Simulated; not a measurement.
# BaZnF2: from a guess to a relaxed structure, part 2 of 4

Aim: relax a trial structure of BaZnF2 and see where it ends.

DFT PBE, scalar-relativistic, plane waves, PAW. Earlier steps stand in the parts before.

## 4. A loose first relaxation

input.yaml

```yaml
crystal:
  lattice:
    - [2.53446779, -2.93236862, 0.0]
    - [2.53446779, 2.93236862, 0.0]
    - [0.0, 0.0, 5.39185814]
  atoms:
    - { symbol: Ba, position: [0.5, 0.5, 0.5] }
    - { symbol: Zn, position: [0.5, 0.5, 0.0] }
    - { symbol: F, position: [0.0, 0.5, 0.5] }
    - { symbol: F, position: [0.5, 0.0, 0.5] }
basis:
  ecutwfc: 420
kpoints:
  mp_grid: { grid: [4, 4, 4] }
hamiltonian:
  xc: pbe
scf:
  occupations: { method: gaussian, width: 0.1 }
  lower_state_search: "off"
output:
  forces: true
  stress: true
  eigenvalues: true
relax:
  adjacent_minimum: "off"
  f_tol: 0.04
  max_steps: 70
  cell: { stress_tol: 0.4 }
```

On the command line:

```bash
$ dft run input.yaml --threads 1 --pin off --max-ram 2560MiB --backend cpu --events-out ev --progress --plain --runs-dir out
```

Log:

```text
Warning: RAYON_NUM_THREADS=1 ignored (pool sized by the plan → 1); use --threads N
Engine: dft, aarch64-unknown-linux-gnu
Pseudopotentials: kind: paw
Pseudopotential: Ba, paw, valence charge 10, recommended cutoff 420 eV (normal), Ba.paw
Pseudopotential: Zn, paw, valence charge 12, recommended cutoff 420 eV (normal), Zn.paw
Pseudopotential: F, paw, valence charge 7, recommended cutoff 420 eV (normal), F.paw
Functional definition: PBE
  parameter kappa = 0.804
  parameter beta = 0.06672455060314922
  exchange = pbe_x(kappa = kappa, mu = beta*pi^2/3)
  correlation = pbe_c(beta = beta)
Crystal: 4 atoms, lattice volume = 80.145 Å³
Basis set: ecut = 420 eV, 1579 PW (Γ), exchange–correlation on 54×54×80 points (8 copies of the dense FFT grid, shifted against one another)
Bands: 22, of which v1, the nominal top of the filled ones, is band 18 counted from 1 (17 counted from 0)
Symmetry: 8 space group operations
Space group: Cmmm (ITA 65), of the structure as read, at distance tolerance 4.3e-5 Å
k-points: 21 of 64
Non-local potential: Ba, projectors of the file, l = 0: 3, l = 1: 2, l = 2: 2, l = 3: 2
Non-local potential: Zn, projectors of the file, l = 0: 2, l = 1: 2, l = 2: 3, l = 3: 1
Non-local potential: F, projectors of the file, l = 0: 2, l = 1: 2, l = 2: 1
PAW form: soft (Blöchl's): semilocal exchange-correlation on the pseudo side does not see the compensation charge
PAW one-centre angular grid: Ba, 194 points (default); XC on 64 Gauss nodes
PAW one-centre angular grid: Zn, 590 points (default); XC on 64 Gauss nodes
PAW one-centre angular grid: F, 110 points (default); XC on 64 Gauss nodes
Initial density: superposition of atomic densities (neutral atoms: chi_scale 0, normalization atom), corrected by the library's trained network
Initial wavefunctions: pseudopotential atomic-orbital guess
Functional: x = pbe(κ = 0.804, μ = 0.2195149727645171), c = pbe(β = 0.06672455060314922)
SCF iter   1: F=—  HF=-10879.399527 eV  |F-HF|=—  |Δ(HF+E_count)|=         —  Δρ=2.89e-2  dr2=1.02e0  ethr=1.77e-3  ⟨swp⟩=6.7  Hψ=2583  notcnv=0
preconditioner: auto → Resta (q_TF=auto, 2.388 Å⁻¹)  ε∞=4.8  [insulator: Δε(μ)=0.291 eV  Ē_g=11.987 eV  σ=0.100 eV  W_gap=0.95  n_scr=18 (ndim 8)  ℏωp=23.4 eV  f_vac=0.169  D(μ)=0.10/eV (n_scr^D=0)  ε∞_Penn≈4.8]
SCF iter   2: F=—  HF=-10879.167016 eV  |F-HF|=—  |Δ(HF+E_count)|=   2.33e-1  Δρ=1.29e-2  dr2=1.02e-1  ethr=1.77e-3  ⟨swp⟩=2.8  Hψ=1019  notcnv=0
preconditioner: auto → LDOS  [metal: Δε(μ)=0.050 eV  Ē_g=11.770 eV  σ=0.100 eV  W_gap=0.26  n_scr=18 (ndim 8)  ℏωp=23.4 eV  f_vac=0.169  D(μ)=1.26/eV (n_scr^D=6)  β→1.0]
SCF iter   3: F=—  HF=-10879.135190 eV  |F-HF|=—  |Δ(HF+E_count)|=   3.18e-2  Δρ=5.49e-3  dr2=2.69e-2  ethr=2.84e-4  ⟨swp⟩=2.2  Hψ=1052  notcnv=0
SCF iter   4: F=—  HF=-10879.131460 eV  |F-HF|=—  |Δ(HF+E_count)|=   3.73e-3  Δρ=2.86e-3  dr2=4.46e-3  ethr=7.47e-5  ⟨swp⟩=2.0  Hψ=812  notcnv=0
SCF iter   5: F=—  HF=-10879.131164 eV  |F-HF|=—  |Δ(HF+E_count)|=   2.95e-4  Δρ=1.13e-3  dr2=7.95e-4  ethr=1.24e-5  ⟨swp⟩=2.0  Hψ=886  notcnv=0
SCF iter   6: F=—  HF=-10879.131370 eV  |F-HF|=—  |Δ(HF+E_count)|=   2.06e-4  Δρ=3.74e-4  dr2=1.35e-4  ethr=2.21e-6  ⟨swp⟩=2.0  Hψ=694  notcnv=0
SCF iter   7: F=—  HF=-10879.131585 eV  |F-HF|=—  |Δ(HF+E_count)|=   2.15e-4  Δρ=9.42e-5  dr2=8.52e-6  ethr=3.76e-7  ⟨swp⟩=2.1  Hψ=726  notcnv=0
SCF iter   8: F=—  HF=-10879.131437 eV  |F-HF|=—  |Δ(HF+E_count)|=   1.48e-4  Δρ=3.09e-5  dr2=1.22e-6  ethr=2.37e-8  ⟨swp⟩=2.1  Hψ=808  notcnv=0
SCF iter   9: F=-10879.131437 eV  HF=-10879.131437 eV  |F-HF|=3.93e-9  |Δ(HF+E_count)|=   4.20e-7  Δρ=5.68e-6  dr2=5.85e-8  ethr=2.78e-10  ⟨swp⟩=4.8  Hψ=2443  notcnv=0
SCF 1 converged in 9 iterations: F = -10879.131437 eV  dr2 = 5.85e-8
relax step   1: F+E_penalty+E_count = -10879.13143737 eV  Δ(F+E_penalty+E_count) = +0.000e0 eV  max|allowed force component| = 8.677e-30 eV/Å  Δτ_max = 0.0000 Å  P = +62.405 GPa  Ω = 80.145 Å³  (9 SCF iters, dr2 threshold 1.00e-7 eV, accepted)
Crystal: 4 atoms, lattice volume = 88.256 Å³
Basis set: ecut = 420 eV, 1749 PW (Γ), exchange–correlation on 54×54×80 points (8 copies of the dense FFT grid, shifted against one another)
Initial density: handed on by an earlier stage of this run
Initial wavefunctions: those handed on with the density
iter 1 solved again at ethr=6.02e-4 eV; its pass at ethr=3.10e-3 eV (dr2=2.17e-1 eV) is discarded
SCF iter   1: F=—  HF=-10882.422012 eV  |F-HF|=—  |Δ(HF+E_count)|=         —  Δρ=1.00e-2  dr2=2.18e-1  ethr=6.02e-4  ⟨swp⟩=1.0  Hψ=3091  notcnv=0
preconditioner: auto → Resta (q_TF=auto, 2.350 Å⁻¹)  ε∞=4.4  [insulator: Δε(μ)=0.552 eV  Ē_g=12.528 eV  σ=0.100 eV  W_gap=1.00  n_scr=22 (ndim 8)  ℏωp=23.0 eV  f_vac=0.202  D(μ)=0.00/eV (n_scr^D=0)  ε∞_Penn≈4.4]
SCF iter   2: F=—  HF=-10882.360035 eV  |F-HF|=—  |Δ(HF+E_count)|=   6.20e-2  Δρ=6.69e-3  dr2=7.95e-2  ethr=6.02e-4  ⟨swp⟩=3.0  Hψ=816  notcnv=0
SCF iter   3: F=—  HF=-10882.334708 eV  |F-HF|=—  |Δ(HF+E_count)|=   2.53e-2  Δρ=4.73e-3  dr2=2.09e-2  ethr=2.21e-4  ⟨swp⟩=2.1  Hψ=983  notcnv=0
SCF iter   4: F=—  HF=-10882.328241 eV  |F-HF|=—  |Δ(HF+E_count)|=   6.47e-3  Δρ=2.68e-3  dr2=5.37e-3  ethr=5.79e-5  ⟨swp⟩=2.1  Hψ=866  notcnv=0
SCF iter   5: F=—  HF=-10882.327312 eV  |F-HF|=—  |Δ(HF+E_count)|=   9.29e-4  Δρ=6.58e-4  dr2=1.11e-3  ethr=1.49e-5  ⟨swp⟩=2.0  Hψ=824  notcnv=0
SCF iter   6: F=—  HF=-10882.327384 eV  |F-HF|=—  |Δ(HF+E_count)|=   7.28e-5  Δρ=5.10e-4  dr2=2.39e-4  ethr=3.09e-6  ⟨swp⟩=2.5  Hψ=792  notcnv=0
SCF iter   7: F=—  HF=-10882.327102 eV  |F-HF|=—  |Δ(HF+E_count)|=   2.83e-4  Δρ=3.81e-4  dr2=1.86e-4  ethr=6.64e-7  ⟨swp⟩=2.0  Hψ=818  notcnv=0
SCF iter   8: F=—  HF=-10882.327098 eV  |F-HF|=—  |Δ(HF+E_count)|=   3.71e-6  Δρ=5.77e-5  dr2=3.11e-6  ethr=5.16e-7  ⟨swp⟩=2.0  Hψ=529  notcnv=0
SCF iter   9: F=—  HF=-10882.327101 eV  |F-HF|=—  |Δ(HF+E_count)|=   2.62e-6  Δρ=1.88e-5  dr2=5.89e-7  ethr=8.64e-9  ⟨swp⟩=2.1  Hψ=837  notcnv=0
SCF iter  10: F=-10882.327101 eV  HF=-10882.327101 eV  |F-HF|=5.84e-9  |Δ(HF+E_count)|=   1.70e-7  Δρ=7.05e-6  dr2=8.12e-8  ethr=1.11e-9  ⟨swp⟩=7.0  Hψ=2607  notcnv=0
SCF 2 converged in 10 iterations: F = -10882.327101 eV  dr2 = 8.12e-8
relax step   2: F+E_penalty+E_count = -10882.32710070 eV  Δ(F+E_penalty+E_count) = -3.196e0 eV  max|allowed force component| = 4.142e-29 eV/Å  Δτ_max = 0.0000 Å  P = +43.729 GPa  Ω = 88.256 Å³  energy of the carried Pulay correction = -1.312e-2 eV  (10 SCF iters, dr2 threshold 4.00e-7 eV, accepted)
Crystal: 4 atoms, lattice volume = 97.725 Å³
Basis set: ecut = 420 eV, 1893 PW (Γ), exchange–correlation on 54×54×80 points (8 copies of the dense FFT grid, shifted against one another)
iter 1 solved again at ethr=3.20e-4 eV; its pass at ethr=3.10e-3 eV (dr2=1.15e-1 eV) is discarded
SCF iter   1: F=—  HF=-10884.753218 eV  |F-HF|=—  |Δ(HF+E_count)|=         —  Δρ=8.03e-3  dr2=1.15e-1  ethr=3.20e-4  ⟨swp⟩=1.9  Hψ=3156  notcnv=0
preconditioner: auto → Resta (q_TF=auto, 2.310 Å⁻¹)  ε∞=4.2  [insulator: Δε(μ)=1.238 eV  Ē_g=12.382 eV  σ=0.100 eV  W_gap=1.00  n_scr=24 (ndim 8)  ℏωp=22.1 eV  f_vac=0.257  D(μ)=0.00/eV (n_scr^D=0)  ε∞_Penn≈4.2]
SCF iter   2: F=—  HF=-10884.716307 eV  |F-HF|=—  |Δ(HF+E_count)|=   3.69e-2  Δρ=5.03e-3  dr2=3.88e-2  ethr=3.18e-4  ⟨swp⟩=3.0  Hψ=859  notcnv=0
SCF iter   3: F=—  HF=-10884.703023 eV  |F-HF|=—  |Δ(HF+E_count)|=   1.33e-2  Δρ=3.64e-3  dr2=1.32e-2  ethr=1.08e-4  ⟨swp⟩=2.2  Hψ=1020  notcnv=0
SCF iter   4: F=—  HF=-10884.696974 eV  |F-HF|=—  |Δ(HF+E_count)|=   6.05e-3  Δρ=1.05e-3  dr2=1.35e-3  ethr=3.67e-5  ⟨swp⟩=2.7  Hψ=926  notcnv=0
SCF iter   5: F=—  HF=-10884.697005 eV  |F-HF|=—  |Δ(HF+E_count)|=   3.13e-5  Δρ=6.72e-4  dr2=3.71e-4  ethr=3.74e-6  ⟨swp⟩=2.2  Hψ=963  notcnv=0
SCF iter   6: F=—  HF=-10884.696444 eV  |F-HF|=—  |Δ(HF+E_count)|=   5.61e-4  Δρ=1.66e-4  dr2=3.33e-5  ethr=1.03e-6  ⟨swp⟩=2.0  Hψ=820  notcnv=0
SCF iter   7: F=—  HF=-10884.696466 eV  |F-HF|=—  |Δ(HF+E_count)|=   2.25e-5  Δρ=4.58e-5  dr2=2.50e-6  ethr=9.25e-8  ⟨swp⟩=2.1  Hψ=826  notcnv=0
SCF iter   8: F=-10884.696469 eV  HF=-10884.696469 eV  |F-HF|=1.94e-7  |Δ(HF+E_count)|=   2.26e-6  Δρ=1.07e-5  dr2=1.92e-7  ethr=1.11e-9  ⟨swp⟩=6.8  Hψ=3167  notcnv=0
SCF 3 converged in 8 iterations: F = -10884.696469 eV  dr2 = 1.92e-7
relax step   3: F+E_penalty+E_count = -10884.69646893 eV  Δ(F+E_penalty+E_count) = -2.369e0 eV  max|allowed force component| = 9.466e-30 eV/Å  Δτ_max = 0.0000 Å  P = +27.693 GPa  Ω = 97.725 Å³  energy of the carried Pulay correction = -2.691e-2 eV  (8 SCF iters, dr2 threshold 4.00e-7 eV, accepted)
[... from here on, the SCF cycles and remarks between the steps are left out ...]
relax step   4: F+E_penalty+E_count = -10886.20846960 eV  Δ(F+E_penalty+E_count) = -1.512e0 eV  max|allowed force component| = 1.026e-29 eV/Å  Δτ_max = 0.0000 Å  P = +14.118 GPa  Ω = 108.907 Å³  energy of the carried Pulay correction = -4.141e-2 eV  (8 SCF iters, dr2 threshold 4.00e-7 eV, accepted)
relax step   5: F+E_penalty+E_count = -10886.86392901 eV  Δ(F+E_penalty+E_count) = -6.555e-1 eV  max|allowed force component| = 1.892e-29 eV/Å  Δτ_max = 0.0000 Å  P = +2.304 GPa  Ω = 122.725 Å³  energy of the carried Pulay correction = -5.708e-2 eV  (8 SCF iters, dr2 threshold 4.00e-7 eV, accepted)
relax step   6: F+E_penalty+E_count = -10886.88158523 eV  Δ(F+E_penalty+E_count) = -1.766e-2 eV  max|allowed force component| = 1.893e-29 eV/Å  Δτ_max = 0.0000 Å  P = -0.070 GPa  Ω = 125.845 Å³  energy of the carried Pulay correction = -6.034e-2 eV  (7 SCF iters, dr2 threshold 4.00e-7 eV, accepted)
relax step   7: F+E_penalty+E_count = -10887.90182760 eV  Δ(F+E_penalty+E_count) = -1.020e0 eV  max|allowed force component| = 1.893e-29 eV/Å  Δτ_max = 0.0000 Å  P = +9.030 GPa  Ω = 125.845 Å³  stress off target by 1.10e1 GPa  SCF on the basis re-selected at this cell (its energy is not comparable with the rows above)  (9 SCF iters)
relax step   8: F+E_penalty+E_count = -10888.41303802 eV  Δ(F+E_penalty+E_count) = -5.112e-1 eV  max|allowed force component| = 4.733e-30 eV/Å  Δτ_max = 0.0000 Å  P = +4.912 GPa  Ω = 138.715 Å³  energy of the carried Pulay correction = -2.398e-2 eV  (7 SCF iters, dr2 threshold 4.00e-7 eV, accepted)
relax step   9: F+E_penalty+E_count = -10888.64733591 eV  Δ(F+E_penalty+E_count) = -2.343e-1 eV  max|allowed force component| = 3.518e-28 eV/Å  Δτ_max = 0.0000 Å  P = +1.512 GPa  Ω = 152.435 Å³  energy of the carried Pulay correction = -5.828e-2 eV  (7 SCF iters, dr2 threshold 4.00e-7 eV, accepted)
relax step  10: F+E_penalty+E_count = -10888.67275843 eV  Δ(F+E_penalty+E_count) = -2.542e-2 eV  max|allowed force component| = 3.784e-29 eV/Å  Δτ_max = 0.0000 Å  P = -0.117 GPa  Ω = 160.762 Å³  energy of the carried Pulay correction = -7.671e-2 eV  (7 SCF iters, dr2 threshold 4.00e-7 eV, accepted)
relax step  11: F+E_penalty+E_count = -10888.86124997 eV  Δ(F+E_penalty+E_count) = -1.885e-1 eV  max|allowed force component| = 5.051e-29 eV/Å  Δτ_max = 0.0000 Å  P = +1.366 GPa  Ω = 160.762 Å³  stress off target by 2.09e0 GPa  SCF on the basis re-selected at this cell (its energy is not comparable with the rows above)  (9 SCF iters)
relax step  12: F+E_penalty+E_count = -10888.93616733 eV  Δ(F+E_penalty+E_count) = -7.492e-2 eV  max|allowed force component| = 7.573e-29 eV/Å  Δτ_max = 0.0000 Å  P = +0.710 GPa  Ω = 169.749 Å³  energy of the carried Pulay correction = -1.103e-2 eV  (7 SCF iters, dr2 threshold 4.00e-7 eV, accepted)
relax step  13: F+E_penalty+E_count = -10888.95944402 eV  Δ(F+E_penalty+E_count) = -2.328e-2 eV  max|allowed force component| = 5.680e-29 eV/Å  Δτ_max = 0.0000 Å  P = +0.121 GPa  Ω = 178.467 Å³  energy of the carried Pulay correction = -2.761e-2 eV  (7 SCF iters, dr2 threshold 4.00e-7 eV, accepted)
relax step  14: F+E_penalty+E_count = -10888.95560940 eV  Δ(F+E_penalty+E_count) = +3.835e-3 eV  max|allowed force component| = 2.527e-29 eV/Å  Δτ_max = 0.0000 Å  P = -0.118 GPa  Ω = 181.744 Å³  energy of the carried Pulay correction = -3.468e-2 eV  (9 SCF iters, accepted)
relax step  15: F+E_penalty+E_count = -10889.01949371 eV  Δ(F+E_penalty+E_count) = -6.388e-2 eV  max|allowed force component| = 2.524e-29 eV/Å  Δτ_max = 0.0000 Å  P = +0.224 GPa  Ω = 181.744 Å³  stress off target by 6.44e-1 GPa  SCF on the basis re-selected at this cell (its energy is not comparable with the rows above)  (8 SCF iters)
relax step  16: F+E_penalty+E_count = -10889.03203166 eV  Δ(F+E_penalty+E_count) = -1.254e-2 eV  max|allowed force component| = 2.209e-29 eV/Å  Δτ_max = 0.0000 Å  P = +0.274 GPa  Ω = 185.000 Å³  energy of the carried Pulay correction = -2.983e-3 eV  (7 SCF iters, dr2 threshold 4.00e-7 eV, accepted)
relax step  17: F+E_penalty+E_count = -10889.03439728 eV  Δ(F+E_penalty+E_count) = -2.366e-3 eV  max|allowed force component| = 1.546e-28 eV/Å  Δτ_max = 0.0000 Å  P = +0.088 GPa  Ω = 191.537 Å³  energy of the carried Pulay correction = -1.058e-2 eV  (7 SCF iters, dr2 threshold 4.00e-7 eV, accepted)
Basis set: ecut = 420 eV, 3759 PW (Γ), exchange–correlation on 72×72×108 points (8 copies of the dense FFT grid, shifted against one another)
iter 1 solved again at ethr=3.91e-7 eV; its pass at ethr=3.10e-3 eV (dr2=1.41e-4 eV) is discarded
SCF iter   1: F=—  HF=-10889.043109 eV  |F-HF|=—  |Δ(HF+E_count)|=         —  Δρ=5.47e-4  dr2=7.31e-5  ethr=3.91e-7  ⟨swp⟩=2.6  Hψ=3823  notcnv=0
preconditioner: auto → Resta (q_TF=auto, 2.065 Å⁻¹)  ε∞=3.1  [insulator: Δε(μ)=3.237 eV  Ē_g=10.742 eV  σ=0.100 eV  W_gap=1.00  n_scr=36 (ndim 8)  ℏωp=15.6 eV  f_vac=0.440  D(μ)=0.00/eV (n_scr^D=0)  ε∞_Penn≈3.1]
SCF iter   2: F=—  HF=-10889.048342 eV  |F-HF|=—  |Δ(HF+E_count)|=   5.23e-3  Δρ=2.52e-4  dr2=1.51e-5  ethr=2.03e-7  ⟨swp⟩=2.1  Hψ=897  notcnv=0
SCF iter   3: F=—  HF=-10889.051193 eV  |F-HF|=—  |Δ(HF+E_count)|=   2.85e-3  Δρ=8.74e-5  dr2=3.31e-6  ethr=4.21e-8  ⟨swp⟩=2.7  Hψ=902  notcnv=0
SCF iter   4: F=—  HF=-10889.051596 eV  |F-HF|=—  |Δ(HF+E_count)|=   4.04e-4  Δρ=2.10e-5  dr2=6.32e-7  ethr=9.20e-9  ⟨swp⟩=2.2  Hψ=828  notcnv=0
SCF iter   5: F=—  HF=-10889.051620 eV  |F-HF|=—  |Δ(HF+E_count)|=   2.34e-5  Δρ=1.11e-5  dr2=1.87e-7  ethr=1.76e-9  ⟨swp⟩=2.0  Hψ=686  notcnv=0
SCF iter   6: F=—  HF=-10889.051620 eV  |F-HF|=—  |Δ(HF+E_count)|=   3.24e-7  Δρ=2.91e-6  dr2=3.52e-8  ethr=5.20e-10  ⟨swp⟩=2.0  Hψ=709  notcnv=0
SCF iter   7: F=-10889.051620 eV  HF=-10889.051620 eV  |F-HF|=5.78e-10  |Δ(HF+E_count)|=   2.51e-8  Δρ=7.52e-7  dr2=1.04e-9  ethr=7.11e-12  ⟨swp⟩=4.6  Hψ=2151  notcnv=0
SCF 18 converged in 7 iterations: F = -10889.051620 eV  dr2 = 1.04e-9
relax step  18: F+E_penalty+E_count = -10889.05162015 eV  Δ(F+E_penalty+E_count) = -1.722e-2 eV  max|allowed force component| = 5.907e-29 eV/Å  Δτ_max = 0.0000 Å  P = +0.160 GPa  Ω = 191.537 Å³  stress off target by 2.60e-1 GPa  SCF on the basis re-selected at this cell (its energy is not comparable with the rows above)  (7 SCF iters)
basis re-selected at this cell: Δ(F+E_penalty+E_count) = -1.722e-2 eV, ΔP = +0.072 GPa vs the last step (what re-selecting the basis moved, of the pressure what is left beyond the Pulay correction that the steps carried, after the strain that the cell walked since its last selection, with what the two solves' SCF thresholds leave and, on support functions, any second-order correction that the steps lacked; it is no measure of the basis error at this ecutwfc). The dense FFT grid was sized anew with the basis: this SCF ran on 36×36×54 points, the steps before it on 36×36×50, so part of this shift can come from that change (see relax.cell in the input reference). This SCF's stress stands 2.60e-1 GPa from its target on what of the cell is left free (relax.cell.stress_tol is 4.00e-1 GPa) and its largest allowed force component is 5.91e-29 eV/Å (relax.f_tol is 4.00e-2 eV/Å): within both
SCF converged after 7 iterations
Free energy (F): -10889.051620 eV
Harris-Foulkes:  -10889.051620 eV  (|F-HF|=5.78e-10)
Internal energy: -10889.051620 eV  (E = F + TS)
E sigma→0 (E₀):  -10889.051620 eV
Fermi energy:    -0.094305 eV
--- Per-component energies (eV) ---
  E_band       = -300.313714
  E_kinetic    = 711.357370
  E_local      = -4964.249109  (includes V_loc(G=0)·N_el)
  E_nonlocal   = 816.102349
  E_hartree    = 2044.028840
  E_xc         = -464.170986
  E_vxc        = -390.373699  (∫ρ·V_xc dr)
  E_paw        = -7452.410447  (= ΣΔE_a)
  E_vpaw       = -561.212754  (= ΣTr[D̂ρ^β])
  E_aug_tail   = 0.003774  (compensation charges beyond the density's cutoff)
  E_ewald      = -1579.713411
  E_smearing   = -0.000000  (= −TS)
  E_closure    = -0.000000  (closes the sum)
  Σ components = -10889.051620   (vs F -10889.051620, Δ=0.00e0)
--- Forces (eV/Å), atoms counted from 1 ---
  atom   1  Ba     0.00000000     0.00000000    -0.00000000
  atom   2  Zn     0.00000000     0.00000000    -0.00000000
  atom   3  F      0.00000000    -0.00000000    -0.00000000
  atom   4  F     -0.00000000     0.00000000    -0.00000000
  max |Σ_I F_I| component: 2.64e-28 eV/Å
--- Stress (GPa, compression-positive) ---
        0.139195       0.000000      -0.000000
        0.000000       0.081940       0.000000
       -0.000000       0.000000       0.259606
  P = ⅓ Tr σ = 0.1602 GPa (1.602 kbar)
--- Band table (eV; the first three rows and the last of 21) ---
  k-point 0: bands = ["-25.8319", "-21.0211", "-20.8171", "-11.2799", "-11.2072", "-11.2060", "-6.4690", "-6.4453", "-6.4452", "-6.4313", "-6.4201", "-2.6537", "-2.4830", "-2.4492", "-2.3382", "-2.3125", "-1.7385", "-1.7227", "2.5852", "4.1374", "4.1542", "4.3779"]
  k-point 1: bands = ["-25.8319", "-21.0211", "-20.8171", "-11.2818", "-11.2072", "-11.2060", "-6.4657", "-6.4451", "-6.4450", "-6.4313", "-6.4201", "-2.6667", "-2.4495", "-2.3995", "-2.3382", "-2.3125", "-1.7385", "-1.7227", "1.9580", "3.9952", "4.0118", "4.9949"]
  k-point 2: bands = ["-25.8318", "-21.0211", "-20.8171", "-11.2836", "-11.2072", "-11.2060", "-6.4623", "-6.4449", "-6.4448", "-6.4313", "-6.4201", "-2.6739", "-2.4498", "-2.3381", "-2.3151", "-2.3124", "-1.7385", "-1.7227", "1.5298", "3.8868", "3.9033", "5.6051"]
  k-point 20: bands = ["-25.7130", "-21.1479", "-21.1425", "-11.2387", "-10.3161", "-10.3003", "-6.4573", "-6.4478", "-6.4478", "-6.4266", "-6.4160", "-3.5505", "-3.1713", "-2.9236", "-2.6550", "-2.6453", "-2.0340", "-1.9035", "2.2952", "2.4390", "2.4657", "5.3559"]
--- Relaxed structure (14 steps of the walk, 14 accepted, 4 SCFs on fresh bases) ---
  F+E_penalty+E_count = -10889.05162015 eV   max|allowed force component| = 5.907e-29 eV/Å   (the final SCF, on the basis selected at the relaxed cell)
  cell:  # Å, volume = 191.5372 Å³
    - [3.4888515535101905, -3.524802992193566, 0.0]
    - [3.4888515535101905, 3.524802992193566, 0.0]
    - [0.0, 0.0, 7.787638315367766]
  atoms:
    - { symbol: Ba, position: [0.49999999999999994, 0.49999999999999994, 0.5] }
    - { symbol: Zn, position: [0.49999999999999994, 0.49999999999999994, 0.0] }
    - { symbol: F, position: [0.0, 0.49999999999999994, 0.5] }
    - { symbol: F, position: [0.49999999999999994, 0.0, 0.5] }
```

Run time: 92 s. Hardware: 1 thread of Arm Neoverse V1, shared host; peak memory 0.46 GiB.

Step by step:

```
step  E - E(step 1) (eV/cell)  largest force component (eV/Å)  pressure (GPa)  volume (Å³)
   1                   0.0000                          0.0000           62.40        80.14
   2                  -3.1957                          0.0000           43.73        88.26
   3                  -5.5650                          0.0000           27.69        97.73
   4                  -7.0770                          0.0000           14.12       108.91
   5                  -7.7325                          0.0000            2.30       122.72
   6                  -7.7501                          0.0000           -0.07       125.85
   7                  -8.7704                          0.0000            9.03       125.85
   8                  -9.2816                          0.0000            4.91       138.72
   9                  -9.5159                          0.0000            1.51       152.43
  10                  -9.5413                          0.0000           -0.12       160.76
  11                  -9.7298                          0.0000            1.37       160.76
  12                  -9.8047                          0.0000            0.71       169.75
  13                  -9.8280                          0.0000            0.12       178.47
  14                  -9.8242                          0.0000           -0.12       181.74
  15                  -9.8881                          0.0000            0.22       181.74
  16                  -9.9006                          0.0000            0.27       185.00
  17                  -9.9030                          0.0000            0.09       191.54
  18                  -9.9202                          0.0000            0.16       191.54
```

Step 1 is the start. Steps 7, 11, 15, 18 each repeat the geometry before them on a plane-wave basis chosen anew, so the energy can jump there without any move. The walk judges its steps with a correction for the finite basis (Pulay term) that this column leaves out, so accepted steps can climb here and lower ones be refused.

Lengths and angles in the start's conventional setting:

|  | before | after | change |
| --- | --- | --- | --- |
| a (Å) | 5.069 | 6.978 | +37.7 % |
| b (Å) | 5.865 | 7.050 | +20.2 % |
| c (Å) | 5.392 | 7.788 | +44.4 % |
| volume (Å³/atom) | 20.04 | 47.88 | +139.0 % |
| shortest distance (Å) | 1.938 | 2.480 | +28.0 % |
| space group (0.01 Å) | Cmmm | Cmmm | same |

The run keeps the 8 symmetry operations of the start, so it could not have lowered the symmetry.

(Continued in part 3 of 4.)
